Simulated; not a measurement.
# TlAgBr3: a trial structure relaxed, part 3 of 4

Where does this trial cell of TlAgBr3 go when cell and atoms are let free?

DFT PBE, scalar-relativistic, plane waves, PAW. Earlier steps stand in the parts before.

## Step 5: Spin check on a coarse mesh

The input, input.yaml:

```yaml
crystal:
  lattice:
    - [7.5964273235, 0.0, 0.0]
    - [0.0, 7.5964273235, 0.0]
    - [0.0, 0.0, 5.3991986615]
  atoms:
    - { symbol: Tl, position: [0.5, 0.0, 0.0] }
    - { symbol: Tl, position: [0.0, 0.5, 0.0] }
    - { symbol: Ag, position: [0.0, 0.0, 0.5], spin: 1.0 }
    - { symbol: Ag, position: [0.5, 0.5, 0.5], spin: 1.0 }
    - { symbol: Br, position: [0.2976974055, 0.2023025945, 0.5] }
    - { symbol: Br, position: [0.2023025945, 0.7023025945, 0.5] }
    - { symbol: Br, position: [0.0, 0.0, 0.0] }
    - { symbol: Br, position: [0.7023025945, 0.7976974055, 0.5] }
    - { symbol: Br, position: [0.7976974055, 0.2976974055, 0.5] }
    - { symbol: Br, position: [0.5, 0.5, 0.0] }
basis:
  ecutwfc: 420
kpoints:
  mp_grid: { grid: [2, 2, 4] }
hamiltonian:
  xc: pbe
scf:
  occupations: { method: gaussian, width: 0.1 }
  lower_state_search: "off"
output:
  forces: true
  stress: true
  eigenvalues: true
  populations: true
magnetization:
  spin_polarized: true
```

The run is started by

```sh
dft run input.yaml --threads 1 --pin off --max-ram 2560MiB --backend cpu --events-out ev --progress --plain --runs-dir out
```

What it wrote (excerpt; [...] marks lines left out):

```text
[...]
SCF converged after 14 iterations
Magnetization: 0.0000 μB (53.0000 up, 53.0000 down)
Absolute magnetization: 0.0000 μB (∫|ρ↑−ρ↓|, with the PAW one-centre terms)
Spin contamination: 0.0000 ħ² per cell (⟨S²⟩ above its minimum at these occupations)
[...]
Free energy (F): -54773.444692 eV
[...]
E sigma→0 (E₀):  -54773.435565 eV
Entropy (-TS):   -0.018254 eV (-1.825 meV/atom)
Fermi energy:    4.120863 eV
[...]
--- Löwdin populations: 10 sites ---
  site symbol       q [e]    m [muB]
     0     Tl     12.7329    -0.0000
     1     Tl     12.7329    -0.0000
     2     Ag     18.2862     0.0000
     3     Ag     18.2862     0.0000
     4     Br      7.2733     0.0000
     5     Br      7.2733     0.0000
     6     Br      7.2888     0.0000
     7     Br      7.2733     0.0000
     8     Br      7.2733     0.0000
     9     Br      7.2888     0.0000
  spilling = 0.002744 (of n_electrons = 106.000000)
```

Wall time 78 s (1 thread of Arm Neoverse N1, shared host); peak memory 0.73 GiB.

Per atom:

```csv
atom,Löwdin electrons
Tl1,12.73
Tl2,12.73
Ag3,18.29
Ag4,18.29
Br5,7.27
Br6,7.27
Br7,7.29
Br8,7.27
Br9,7.27
Br10,7.29
```

The Löwdin counts miss 0.29 of the 106 electrons, which the atomic orbitals do not span, so they are no charges.

The same cell is solved with trial moments on Ag. The largest site moment that stays is 0.00 μB and the cell's total 0.00 μB. The workflow keeps spin only above 0.25 μB on a site, so the next run goes without spin.

(Part 3 of 4 ends here.)
